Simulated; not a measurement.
# CdPb: a trial structure relaxed, part 2 of 3

Aim: relax CdPb from this start, CuPt (L1_1) type (R-3m, No. 166), and see where it ends.

DFT PBE, scalar-relativistic, plane waves, PAW. Earlier steps stand in the parts before.

## (3) Full relaxation

input.yaml

```yaml
crystal:
  lattice:
    - [1.6879370506, 0.9745309106, 5.3763920872]
    - [-1.6879370506, 0.9745309106, 5.3763920872]
    - [0.0, -1.9490618211, 5.3763920872]
  atoms:
    - { symbol: Cd, position: [0.0, 0.0, 0.0] }
    - { symbol: Pb, position: [0.5, 0.5, 0.5] }
basis:
  ecutwfc: 420
kpoints:
  mp_grid: { grid: [18, 18, 18] }
hamiltonian:
  xc: pbe
scf:
  occupations: { method: gaussian, width: 0.1 }
output:
  forces: true
  stress: true
  eigenvalues: true
relax:
  adjacent_minimum: "off"
  f_tol: 0.01
  max_steps: 80
  cell: { stress_tol: 0.05 }
```

Command:

```bash
$ dft run input.yaml --threads 1 --pin off --max-ram 2560MiB --backend cpu --events-out ev --progress --plain --runs-dir out
```

Output:

```text
Warning: RAYON_NUM_THREADS=1 ignored (pool sized by the plan → 1); use --threads N
basis.fft_grid_basis auto: the FFT boxes are laid along the combinations [[1, 0, -1], [0, 1, -1], [0, 0, 1]] of the cell's own vectors, 3.376, 3.376 and 5.719 Å long. The dense box has 24×24×40 points. Along the cell's own vectors, as sized, it would have 40×40×40, 2.78 times as many. Of the 12 symmetry operations that the crystal satisfies within crystal.symmetry.tolerance (time reversal apart; of a slab, those that keep its plane) the dense box along the cell's own vectors carries 12, and the one as laid loses 8 of those. basis.fft_grid_basis: typed keeps the cell's own vectors: state it where this run's energies or levels are differenced outside the engine with another run's, or held beside a run that keeps those vectors.
Engine: dft, x86_64-unknown-linux-gnu
Pseudopotentials: kind: paw
Pseudopotential: Cd, paw, valence charge 20, recommended cutoff 420 eV (normal), Cd.paw
Pseudopotential: Pb, paw, valence charge 14, recommended cutoff 420 eV (normal), Pb.paw
Functional definition: PBE
  parameter kappa = 0.804
  parameter beta = 0.06672455060314922
  exchange = pbe_x(kappa = kappa, mu = beta*pi^2/3)
  correlation = pbe_c(beta = beta)
Crystal: 2 atoms, lattice volume = 53.063 Å³
Basis set: ecut = 420 eV, 1055 PW (Γ), FFT grids on a1−a3, a2−a3, a3, exchange–correlation on 48×48×80 points (8 copies of the dense FFT grid, shifted against one another)
Bands: 21, of which v1, the nominal top of the filled ones, is band 17 counted from 1 (16 counted from 0)
Symmetry: 12 space group operations
Space group: R-3m (ITA 166), of the structure as read, at distance tolerance 3.8e-5 Å
k-points: 580 of 5832
Non-local potential: Cd, projectors of the file, l = 0: 3, l = 1: 2, l = 2: 2, l = 3: 1
Non-local potential: Pb, projectors of the file, l = 0: 2, l = 1: 2, l = 2: 2, l = 3: 2
PAW form: soft (Blöchl's): semilocal exchange-correlation on the pseudo side does not see the compensation charge
PAW one-centre angular grid: Cd, 590 points (default); XC on 64 Gauss nodes
PAW one-centre angular grid: Pb, 590 points (default); XC on 64 Gauss nodes
Initial density: superposition of atomic densities (neutral atoms: chi_scale 0, normalization atom), corrected by the library's trained network
Initial wavefunctions: pseudopotential atomic-orbital guess
Functional: x = pbe(κ = 0.804, μ = 0.2195149727645171), c = pbe(β = 0.06672455060314922)
SCF iter   1: F=—  HF=-20160.716497 eV  |F-HF|=—  |Δ(HF+E_count)|=         —  Δρ=1.20e-3  dr2=3.71e-3  ethr=1.77e-3  ⟨swp⟩=5.5  Hψ=50565  notcnv=0
preconditioner: auto → Kerker (q_TF=auto, 2.533 Å⁻¹)  [metal: Δε(μ)=0.022 eV  Ē_g=14.896 eV  σ=0.100 eV  W_gap=0.12  n_scr=16 (ndim 8)  ℏωp=26.0 eV  f_vac=0.000  D(μ)=0.89/eV (n_scr^D=2)]
SCF iter   2: F=—  HF=-20160.716711 eV  |F-HF|=—  |Δ(HF+E_count)|=   2.14e-4  Δρ=8.72e-4  dr2=2.09e-3  ethr=1.09e-5  ⟨swp⟩=2.0  Hψ=17705  notcnv=0
SCF iter   3: F=—  HF=-20160.716219 eV  |F-HF|=—  |Δ(HF+E_count)|=   4.92e-4  Δρ=2.21e-4  dr2=1.25e-4  ethr=6.14e-6  ⟨swp⟩=1.9  Hψ=12964  notcnv=0
SCF iter   4: F=—  HF=-20160.716193 eV  |F-HF|=—  |Δ(HF+E_count)|=   2.61e-5  Δρ=7.13e-5  dr2=2.73e-6  ethr=3.68e-7  ⟨swp⟩=1.9  Hψ=13566  notcnv=0
SCF iter   5: F=—  HF=-20160.716198 eV  |F-HF|=—  |Δ(HF+E_count)|=   5.46e-6  Δρ=2.83e-5  dr2=4.06e-7  ethr=8.02e-9  ⟨swp⟩=2.8  Hψ=20804  notcnv=0
SCF iter   6: F=-20160.716198 eV  HF=-20160.716198 eV  |F-HF|=5.06e-10  |Δ(HF+E_count)|=   2.56e-8  Δρ=7.40e-6  dr2=2.86e-8  ethr=2.94e-10  ⟨swp⟩=6.5  Hψ=52718  notcnv=0
SCF 1 converged in 6 iterations: F = -20160.716198 eV  dr2 = 2.86e-8
relax step   1: F+E_penalty+E_count = -20160.71619802 eV  Δ(F+E_penalty+E_count) = +0.000e0 eV  max|allowed force component| = 3.892e-29 eV/Å  Δτ_max = 0.0000 Å  P = +2.704 GPa  Ω = 53.063 Å³  (6 SCF iters, dr2 threshold 1.00e-7 eV, accepted)
Crystal: 2 atoms, lattice volume = 56.539 Å³
Basis set: ecut = 420 eV, 1099 PW (Γ), FFT grids on a1−a3, a2−a3, a3, exchange–correlation on 48×48×80 points (8 copies of the dense FFT grid, shifted against one another)
Initial density: handed on by an earlier stage of this run
Initial wavefunctions: those handed on with the density
iter 1 solved again at ethr=1.22e-5 eV; its pass at ethr=3.10e-3 eV (dr2=4.14e-3 eV) is discarded
SCF iter   1: F=—  HF=-20160.745075 eV  |F-HF|=—  |Δ(HF+E_count)|=         —  Δρ=1.49e-3  dr2=4.60e-3  ethr=1.22e-5  ⟨swp⟩=3.0  Hψ=74354  notcnv=0
preconditioner: auto → Kerker (q_TF=auto, 2.507 Å⁻¹)  [metal: Δε(μ)=0.008 eV  Ē_g=14.653 eV  σ=0.100 eV  W_gap=0.05  n_scr=16 (ndim 8)  ℏωp=25.2 eV  f_vac=0.000  D(μ)=1.05/eV (n_scr^D=2)]
SCF iter   2: F=—  HF=-20160.744351 eV  |F-HF|=—  |Δ(HF+E_count)|=   7.24e-4  Δρ=9.51e-4  dr2=2.05e-3  ethr=1.22e-5  ⟨swp⟩=1.0  Hψ=12181  notcnv=0
SCF iter   3: F=—  HF=-20160.743850 eV  |F-HF|=—  |Δ(HF+E_count)|=   5.01e-4  Δρ=2.05e-4  dr2=1.09e-4  ethr=6.02e-6  ⟨swp⟩=1.8  Hψ=13076  notcnv=0
SCF iter   4: F=—  HF=-20160.743817 eV  |F-HF|=—  |Δ(HF+E_count)|=   3.33e-5  Δρ=7.75e-5  dr2=4.66e-6  ethr=3.21e-7  ⟨swp⟩=1.9  Hψ=13291  notcnv=0
SCF iter   5: F=—  HF=-20160.743816 eV  |F-HF|=—  |Δ(HF+E_count)|=   3.86e-7  Δρ=4.27e-5  dr2=7.86e-7  ethr=1.37e-8  ⟨swp⟩=2.0  Hψ=21240  notcnv=0
SCF iter   6: F=-20160.743816 eV  HF=-20160.743816 eV  |F-HF|=1.58e-9  |Δ(HF+E_count)|=   2.54e-7  Δρ=8.04e-6  dr2=4.05e-8  ethr=5.88e-10  ⟨swp⟩=5.8  Hψ=49435  notcnv=0
SCF 2 converged in 6 iterations: F = -20160.743816 eV  dr2 = 4.05e-8
relax step   2: F+E_penalty+E_count = -20160.74381590 eV  Δ(F+E_penalty+E_count) = -2.762e-2 eV  max|allowed force component| = 1.515e-28 eV/Å  Δτ_max = 0.0000 Å  P = -0.068 GPa  Ω = 56.539 Å³  energy of the carried Pulay correction = -8.183e-4 eV  (6 SCF iters, dr2 threshold 2.00e-7 eV, accepted)
Crystal: 2 atoms, lattice volume = 56.548 Å³
iter 1 solved again at ethr=3.65e-7 eV; its pass at ethr=3.10e-3 eV (dr2=1.24e-4 eV) is discarded
SCF iter   1: F=—  HF=-20160.745525 eV  |F-HF|=—  |Δ(HF+E_count)|=         —  Δρ=2.50e-4  dr2=1.18e-4  ethr=3.65e-7  ⟨swp⟩=2.5  Hψ=72430  notcnv=0
preconditioner: auto → Kerker (q_TF=auto, 2.507 Å⁻¹)  [metal: Δε(μ)=0.003 eV  Ē_g=14.630 eV  σ=0.100 eV  W_gap=0.02  n_scr=16 (ndim 8)  ℏωp=25.2 eV  f_vac=0.000  D(μ)=1.03/eV (n_scr^D=2)]
SCF iter   2: F=—  HF=-20160.745517 eV  |F-HF|=—  |Δ(HF+E_count)|=   7.60e-6  Δρ=1.70e-4  dr2=5.94e-5  ethr=3.47e-7  ⟨swp⟩=1.0  Hψ=12180  notcnv=0
SCF iter   3: F=—  HF=-20160.745504 eV  |F-HF|=—  |Δ(HF+E_count)|=   1.33e-5  Δρ=4.30e-5  dr2=2.84e-6  ethr=1.75e-7  ⟨swp⟩=1.8  Hψ=12969  notcnv=0
SCF iter   4: F=-20160.745503 eV  HF=-20160.745503 eV  |F-HF|=2.91e-8  |Δ(HF+E_count)|=   4.93e-7  Δρ=1.57e-5  dr2=1.48e-7  ethr=5.88e-10  ⟨swp⟩=4.7  Hψ=55491  notcnv=0
SCF 3 converged in 4 iterations: F = -20160.745503 eV  dr2 = 1.48e-7
relax step   3: F+E_penalty+E_count = -20160.74550317 eV  Δ(F+E_penalty+E_count) = -1.687e-3 eV  max|allowed force component| = 2.693e-28 eV/Å  Δτ_max = 0.0000 Å  P = -0.065 GPa  Ω = 56.548 Å³  energy of the carried Pulay correction = -8.209e-4 eV  (4 SCF iters, dr2 threshold 2.00e-7 eV, accepted)
Crystal: 2 atoms, lattice volume = 56.431 Å³
Basis set: ecut = 420 eV, 1091 PW (Γ), FFT grids on a1−a3, a2−a3, a3, exchange–correlation on 48×48×80 points (8 copies of the dense FFT grid, shifted against one another)
iter 1 solved again at ethr=9.38e-6 eV; its pass at ethr=3.10e-3 eV (dr2=3.19e-3 eV) is discarded
SCF iter   1: F=—  HF=-20160.754842 eV  |F-HF|=—  |Δ(HF+E_count)|=         —  Δρ=1.71e-3  dr2=3.28e-3  ethr=9.38e-6  ⟨swp⟩=2.0  Hψ=78645  notcnv=0
preconditioner: auto → Kerker (q_TF=auto, 2.507 Å⁻¹)  [metal: Δε(μ)=0.012 eV  Ē_g=14.641 eV  σ=0.100 eV  W_gap=0.07  n_scr=16 (ndim 8)  ℏωp=25.2 eV  f_vac=0.000  D(μ)=0.83/eV (n_scr^D=2)]
SCF iter   2: F=—  HF=-20160.754516 eV  |F-HF|=—  |Δ(HF+E_count)|=   3.26e-4  Δρ=1.12e-3  dr2=1.63e-3  ethr=9.38e-6  ⟨swp⟩=1.0  Hψ=12180  notcnv=0
SCF iter   3: F=—  HF=-20160.754214 eV  |F-HF|=—  |Δ(HF+E_count)|=   3.02e-4  Δρ=3.37e-4  dr2=9.99e-5  ethr=4.79e-6  ⟨swp⟩=1.9  Hψ=13002  notcnv=0
SCF iter   4: F=—  HF=-20160.754191 eV  |F-HF|=—  |Δ(HF+E_count)|=   2.31e-5  Δρ=1.16e-4  dr2=7.81e-6  ethr=2.94e-7  ⟨swp⟩=2.0  Hψ=17004  notcnv=0
SCF iter   5: F=—  HF=-20160.754191 eV  |F-HF|=—  |Δ(HF+E_count)|=   7.19e-9  Δρ=2.73e-5  dr2=6.06e-7  ethr=2.30e-8  ⟨swp⟩=2.0  Hψ=16466  notcnv=0
SCF iter   6: F=-20160.754191 eV  HF=-20160.754191 eV  |F-HF|=8.05e-9  |Δ(HF+E_count)|=   1.99e-9  Δρ=6.83e-6  dr2=4.07e-8  ethr=5.88e-10  ⟨swp⟩=6.3  Hψ=52306  notcnv=0
SCF 4 converged in 6 iterations: F = -20160.754191 eV  dr2 = 4.07e-8
relax step   4: F+E_penalty+E_count = -20160.75419111 eV  Δ(F+E_penalty+E_count) = -8.688e-3 eV  max|allowed force component| = 2.440e-28 eV/Å  Δτ_max = 0.0000 Å  P = +0.207 GPa  Ω = 56.431 Å³  energy of the carried Pulay correction = -7.997e-4 eV  (6 SCF iters, dr2 threshold 2.00e-7 eV, accepted)
Crystal: 2 atoms, lattice volume = 56.725 Å³
Basis set: ecut = 420 eV, 1079 PW (Γ), FFT grids on a1−a3, a2−a3, a3, exchange–correlation on 48×48×80 points (8 copies of the dense FFT grid, shifted against one another)
iter 1 solved again at ethr=1.66e-6 eV; its pass at ethr=3.10e-3 eV (dr2=5.66e-4 eV) is discarded
SCF iter   1: F=—  HF=-20160.754830 eV  |F-HF|=—  |Δ(HF+E_count)|=         —  Δρ=6.33e-4  dr2=5.60e-4  ethr=1.66e-6  ⟨swp⟩=2.1  Hψ=74895  notcnv=0
preconditioner: auto → Kerker (q_TF=auto, 2.505 Å⁻¹)  [metal: Δε(μ)=0.001 eV  Ē_g=14.631 eV  σ=0.100 eV  W_gap=0.00  n_scr=16 (ndim 8)  ℏωp=25.1 eV  f_vac=0.000  D(μ)=0.76/eV (n_scr^D=2)]
SCF iter   2: F=—  HF=-20160.754773 eV  |F-HF|=—  |Δ(HF+E_count)|=   5.69e-5  Δρ=4.01e-4  dr2=2.73e-4  ethr=1.65e-6  ⟨swp⟩=1.0  Hψ=12180  notcnv=0
SCF iter   3: F=—  HF=-20160.754712 eV  |F-HF|=—  |Δ(HF+E_count)|=   6.15e-5  Δρ=1.46e-4  dr2=2.43e-5  ethr=8.03e-7  ⟨swp⟩=1.9  Hψ=13135  notcnv=0
SCF iter   4: F=—  HF=-20160.754694 eV  |F-HF|=—  |Δ(HF+E_count)|=   1.73e-5  Δρ=5.25e-5  dr2=1.74e-6  ethr=7.14e-8  ⟨swp⟩=2.0  Hψ=16418  notcnv=0
SCF iter   5: F=-20160.754694 eV  HF=-20160.754694 eV  |F-HF|=7.97e-9  |Δ(HF+E_count)|=   2.03e-7  Δρ=1.23e-5  dr2=9.92e-8  ethr=5.54e-10  ⟨swp⟩=4.5  Hψ=59980  notcnv=0
SCF 5 converged in 5 iterations: F = -20160.754694 eV  dr2 = 9.92e-8
relax step   5: F+E_penalty+E_count = -20160.75469423 eV  Δ(F+E_penalty+E_count) = -5.031e-4 eV  max|allowed force component| = 2.524e-29 eV/Å  Δτ_max = 0.0000 Å  P = +0.110 GPa  Ω = 56.725 Å³  energy of the carried Pulay correction = -8.670e-4 eV  (5 SCF iters, dr2 threshold 1.88e-7 eV, accepted)
Crystal: 2 atoms, lattice volume = 56.936 Å³
Basis set: ecut = 420 eV, 1103 PW (Γ), FFT grids on a1−a3, a2−a3, a3, exchange–correlation on 48×48×80 points (8 copies of the dense FFT grid, shifted against one another)
iter 1 solved again at ethr=9.54e-8 eV; its pass at ethr=3.10e-3 eV (dr2=3.24e-5 eV) is discarded
SCF iter   1: F=—  HF=-20160.754820 eV  |F-HF|=—  |Δ(HF+E_count)|=         —  Δρ=1.97e-4  dr2=2.51e-5  ethr=9.54e-8  ⟨swp⟩=3.0  Hψ=75527  notcnv=0
preconditioner: auto → Kerker (q_TF=auto, 2.504 Å⁻¹)  [metal: Δε(μ)=0.009 eV  Ē_g=14.615 eV  σ=0.100 eV  W_gap=0.05  n_scr=16 (ndim 8)  ℏωp=25.1 eV  f_vac=0.000  D(μ)=0.78/eV (n_scr^D=2)]
SCF iter   2: F=—  HF=-20160.754815 eV  |F-HF|=—  |Δ(HF+E_count)|=   4.88e-6  Δρ=1.15e-4  dr2=1.05e-5  ethr=7.39e-8  ⟨swp⟩=1.0  Hψ=12227  notcnv=0
SCF iter   3: F=—  HF=-20160.754814 eV  |F-HF|=—  |Δ(HF+E_count)|=   8.03e-7  Δρ=3.28e-5  dr2=1.33e-6  ethr=3.08e-8  ⟨swp⟩=2.1  Hψ=15403  notcnv=0
SCF iter   4: F=—  HF=-20160.754814 eV  |F-HF|=—  |Δ(HF+E_count)|=   1.45e-7  Δρ=1.26e-5  dr2=1.18e-7  ethr=3.92e-9  ⟨swp⟩=2.0  Hψ=15973  notcnv=0
SCF iter   5: F=-20160.754814 eV  HF=-20160.754814 eV  |F-HF|=3.79e-9  |Δ(HF+E_count)|=   1.29e-8  Δρ=3.71e-6  dr2=1.14e-8  ethr=3.16e-10  ⟨swp⟩=5.1  Hψ=44268  notcnv=0
SCF 6 converged in 5 iterations: F = -20160.754814 eV  dr2 = 1.14e-8
relax step   6: F+E_penalty+E_count = -20160.75481426 eV  Δ(F+E_penalty+E_count) = -1.200e-4 eV  max|allowed force component| = 4.102e-28 eV/Å  Δτ_max = 0.0000 Å  P = -0.063 GPa  Ω = 56.936 Å³  energy of the carried Pulay correction = -9.133e-4 eV  (5 SCF iters, dr2 threshold 1.08e-7 eV, accepted)
Crystal: 2 atoms, lattice volume = 56.839 Å³
iter 1 solved again at ethr=1.15e-8 eV; its pass at ethr=3.10e-3 eV (dr2=3.90e-6 eV) is discarded
SCF iter   1: F=—  HF=-20160.754858 eV  |F-HF|=—  |Δ(HF+E_count)|=         —  Δρ=3.54e-5  dr2=2.31e-6  ethr=1.15e-8  ⟨swp⟩=3.2  Hψ=68987  notcnv=0
preconditioner: auto → Kerker (q_TF=auto, 2.504 Å⁻¹)  [metal: Δε(μ)=0.012 eV  Ē_g=14.619 eV  σ=0.100 eV  W_gap=0.07  n_scr=16 (ndim 8)  ℏωp=25.1 eV  f_vac=0.000  D(μ)=0.78/eV (n_scr^D=2)]
SCF iter   2: F=—  HF=-20160.754855 eV  |F-HF|=—  |Δ(HF+E_count)|=   2.81e-6  Δρ=2.31e-5  dr2=1.07e-6  ethr=6.78e-9  ⟨swp⟩=1.0  Hψ=12180  notcnv=0
SCF iter   3: F=—  HF=-20160.754855 eV  |F-HF|=—  |Δ(HF+E_count)|=   2.76e-7  Δρ=5.87e-6  dr2=6.62e-8  ethr=3.14e-9  ⟨swp⟩=2.0  Hψ=13680  notcnv=0
SCF iter   4: F=-20160.754855 eV  HF=-20160.754855 eV  |F-HF|=2.42e-9  |Δ(HF+E_count)|=   1.37e-8  Δρ=2.19e-6  dr2=4.52e-9  ethr=2.91e-11  ⟨swp⟩=3.9  Hψ=53878  notcnv=0
SCF 7 converged in 4 iterations: F = -20160.754855 eV  dr2 = 4.52e-9
relax step   7: F+E_penalty+E_count = -20160.75485474 eV  Δ(F+E_penalty+E_count) = -4.048e-5 eV  max|allowed force component| = 3.366e-29 eV/Å  Δτ_max = 0.0000 Å  P = -0.000 GPa  Ω = 56.839 Å³  energy of the carried Pulay correction = -8.919e-4 eV  (4 SCF iters, dr2 threshold 9.89e-9 eV, accepted)
Initial wavefunctions: pseudopotential atomic-orbital guess (no wavefunctions were taken with the density)
iter 1 solved again at ethr=2.81e-8 eV; its pass at ethr=3.10e-3 eV (dr2=9.55e-6 eV) is discarded
SCF iter   1: F=—  HF=-20160.755588 eV  |F-HF|=—  |Δ(HF+E_count)|=         —  Δρ=1.53e-4  dr2=2.18e-6  ethr=2.81e-8  ⟨swp⟩=3.8  Hψ=84405  notcnv=0
SCF iter   2: F=—  HF=-20160.755586 eV  |F-HF|=—  |Δ(HF+E_count)|=   2.08e-6  Δρ=7.87e-5  dr2=5.68e-7  ethr=6.42e-9  ⟨swp⟩=3.0  Hψ=23121  notcnv=0
SCF iter   3: F=—  HF=-20160.755588 eV  |F-HF|=—  |Δ(HF+E_count)|=   1.37e-6  Δρ=1.08e-5  dr2=1.50e-8  ethr=1.67e-9  ⟨swp⟩=2.7  Hψ=20748  notcnv=0
SCF iter   4: F=—  HF=-20160.755588 eV  |F-HF|=—  |Δ(HF+E_count)|=   1.89e-8  Δρ=1.44e-6  dr2=1.19e-9  ethr=4.40e-11  ⟨swp⟩=2.1  Hψ=21426  notcnv=0
SCF iter   5: F=—  HF=-20160.755588 eV  |F-HF|=—  |Δ(HF+E_count)|=  2.91e-11  Δρ=4.01e-7  dr2=1.80e-10  ethr=3.49e-12  ⟨swp⟩=2.1  Hψ=19605  notcnv=0
SCF iter   6: F=—  HF=-20160.755588 eV  |F-HF|=—  |Δ(HF+E_count)|=  2.18e-11  Δρ=1.19e-7  dr2=2.32e-11  ethr=1.00e-12  ⟨swp⟩=1.0  Hψ=12180  notcnv=0
SCF iter   7: F=-20160.755588 eV  HF=-20160.755588 eV  |F-HF|=3.64e-12  |Δ(HF+E_count)|=    0.00e0  Δρ=4.56e-8  dr2=1.18e-12  ethr=1.00e-12  ⟨swp⟩=6.5  Hψ=52402  notcnv=0
SCF 8 converged in 7 iterations: F = -20160.755588 eV  dr2 = 1.18e-12
relax step   8: F+E_penalty+E_count = -20160.75558761 eV  Δ(F+E_penalty+E_count) = -7.329e-4 eV  max|allowed force component| = 1.010e-28 eV/Å  Δτ_max = 0.0000 Å  P = -0.005 GPa  Ω = 56.839 Å³  stress off target by 7.09e-3 GPa  SCF on the basis re-selected at this cell (its energy is not comparable with the rows above)  (7 SCF iters)
basis re-selected at this cell: Δ(F+E_penalty+E_count) = -7.329e-4 eV, ΔP = -0.004 GPa vs the last step (what re-selecting the basis moved, of the pressure what is left beyond the Pulay correction that the steps carried, after the strain that the cell walked since its last selection, with what the two solves' SCF thresholds leave and, on support functions, any second-order correction that the steps lacked; it is no measure of the basis error at this ecutwfc). This SCF's stress stands 7.09e-3 GPa from its target on what of the cell is left free (relax.cell.stress_tol is 5.00e-2 GPa) and its largest allowed force component is 1.01e-28 eV/Å (relax.f_tol is 1.00e-2 eV/Å): within both
SCF converged after 7 iterations
Free energy (F): -20160.755588 eV
Harris-Foulkes:  -20160.755588 eV  (|F-HF|=3.64e-12)
Internal energy: -20160.751702 eV  (E = F + TS)
E sigma→0 (E₀):  -20160.753645 eV
Entropy (-TS):   -0.003886 eV (-1.943 meV/atom)
Fermi energy:    11.011314 eV
--- Per-component energies (eV) ---
  E_band       = -494.749323
  E_kinetic    = 793.377915
  E_local      = -4483.009107  (includes V_loc(G=0)·N_el)
  E_nonlocal   = 381.819899
  E_hartree    = 2020.592977
  E_xc         = -397.186176
  E_vxc        = -353.668631  (∫ρ·V_xc dr)
  E_paw        = -14488.365659  (= ΣΔE_a)
  E_vpaw       = -874.455415  (= ΣTr[D̂ρ^β])
  E_aug_tail   = 0.000065  (compensation charges beyond the density's cutoff)
  E_ewald      = -3987.981617
  E_smearing   = -0.003886  (= −TS)
  E_closure    = 0.000000  (closes the sum)
  Σ components = -20160.755588   (vs F -20160.755588, Δ=0.00e0)
--- Forces (eV/Å), atoms counted from 1 ---
  atom   1  Cd     0.00000000     0.00000000    -0.00000000
  atom   2  Pb    -0.00000000     0.00000000     0.00000000
  max |Σ_I F_I| component: 6.73e-29 eV/Å
--- Stress (GPa, compression-positive) ---
       -0.003545      -0.000000       0.000000
       -0.000000      -0.003545      -0.000000
        0.000000      -0.000000      -0.007092
  P = ⅓ Tr σ = -0.0047 GPa (-0.047 kbar)
--- Band table (eV; the first three rows and the last of 580) ---
  k-point 0: bands = ["-91.6902", "-52.7431", "-52.7424", "-52.7424", "-5.9715", "-5.9682", "-5.9682", "-5.8348", "-5.8348", "0.3377", "2.3126", "2.3785", "2.3785", "2.5317", "2.5317", "8.3352", "8.4518", "16.6747", "16.6747", "20.4055", "20.6887"]
  k-point 1: bands = ["-91.6902", "-52.7431", "-52.7426", "-52.7425", "-5.9712", "-5.9656", "-5.9623", "-5.8382", "-5.8355", "0.3852", "2.3217", "2.3754", "2.3874", "2.5213", "2.5293", "8.2023", "8.6884", "16.1403", "16.5690", "20.0628", "20.2330"]
  k-point 2: bands = ["-91.6902", "-52.7430", "-52.7429", "-52.7426", "-5.9773", "-5.9514", "-5.9450", "-5.8477", "-5.8375", "0.5268", "2.3345", "2.3796", "2.4130", "2.4924", "2.5226", "8.1207", "9.0777", "14.9821", "16.2900", "19.0377", "19.5363"]
  k-point 579: bands = ["-91.6902", "-52.7431", "-52.7425", "-52.7425", "-5.9669", "-5.9669", "-5.9652", "-5.8311", "-5.8311", "0.8533", "2.2630", "2.3664", "2.3664", "2.5159", "2.5159", "4.7297", "16.0994", "16.2651", "16.9898", "16.9898", "19.8180"]
--- Relaxed structure (7 steps of the walk, 7 accepted, 1 SCFs on fresh bases) ---
  F+E_penalty+E_count = -20160.75558761 eV   max|allowed force component| = 1.010e-28 eV/Å   (the final SCF, on the basis selected at the relaxed cell)
  cell:  # Å, volume = 56.8395 Å³
    - [1.7921840406009706, 1.034717938294158, 5.108510865149167]
    - [-1.7921840406009706, 1.034717938294158, 5.108510865149167]
    - [-1.1894592662735637e-33, -2.0694358765408074, 5.10851086515879]
  atoms:
    - { symbol: Cd, position: [-2.3881318092554793e-35, -2.3881318092554793e-35, -2.388131809316743e-35] }
    - { symbol: Pb, position: [0.5, 0.5, 0.5] }
```

It took 75 s on 1 thread of AMD EPYC 9B45 (Zen 5), shared host; peak memory 0.84 GiB.

Step by step:

```
step  E - E(step 1) (eV/cell)  largest force component (eV/Å)  pressure (GPa)  volume (Å³)
   1                   0.0000                          0.0000            2.70        53.06
   2                  -0.0276                          0.0000           -0.07        56.54
   3                  -0.0293                          0.0000           -0.06        56.55
   4                  -0.0380                          0.0000            0.21        56.43
   5                  -0.0385                          0.0000            0.11        56.72
   6                  -0.0386                          0.0000           -0.06        56.94
   7                  -0.0387                          0.0000            0.00        56.84
   8                  -0.0394                          0.0000            0.00        56.84
```

Step 1 is the start. Step 8 repeats the geometry before it on a plane-wave basis chosen anew for that cell, so its energy need not be comparable with the rows above.

Lengths and angles in the start's conventional setting:

|  | before | after | change |
| --- | --- | --- | --- |
| a (Å) | 3.376 | 3.584 | +6.2 % |
| b (Å) | 3.376 | 3.584 | +6.2 % |
| c (Å) | 16.129 | 15.326 | -5.0 % |
| volume (Å³/atom) | 26.53 | 28.42 | +7.1 % |
| shortest distance (Å) | 3.320 | 3.287 | -1.0 % |
| space group (0.01 Å) | R-3m | R-3m | same |

The run keeps the 12 symmetry operations of the start, so it could not have lowered the symmetry.

(Part 2 of 3 ends here.)
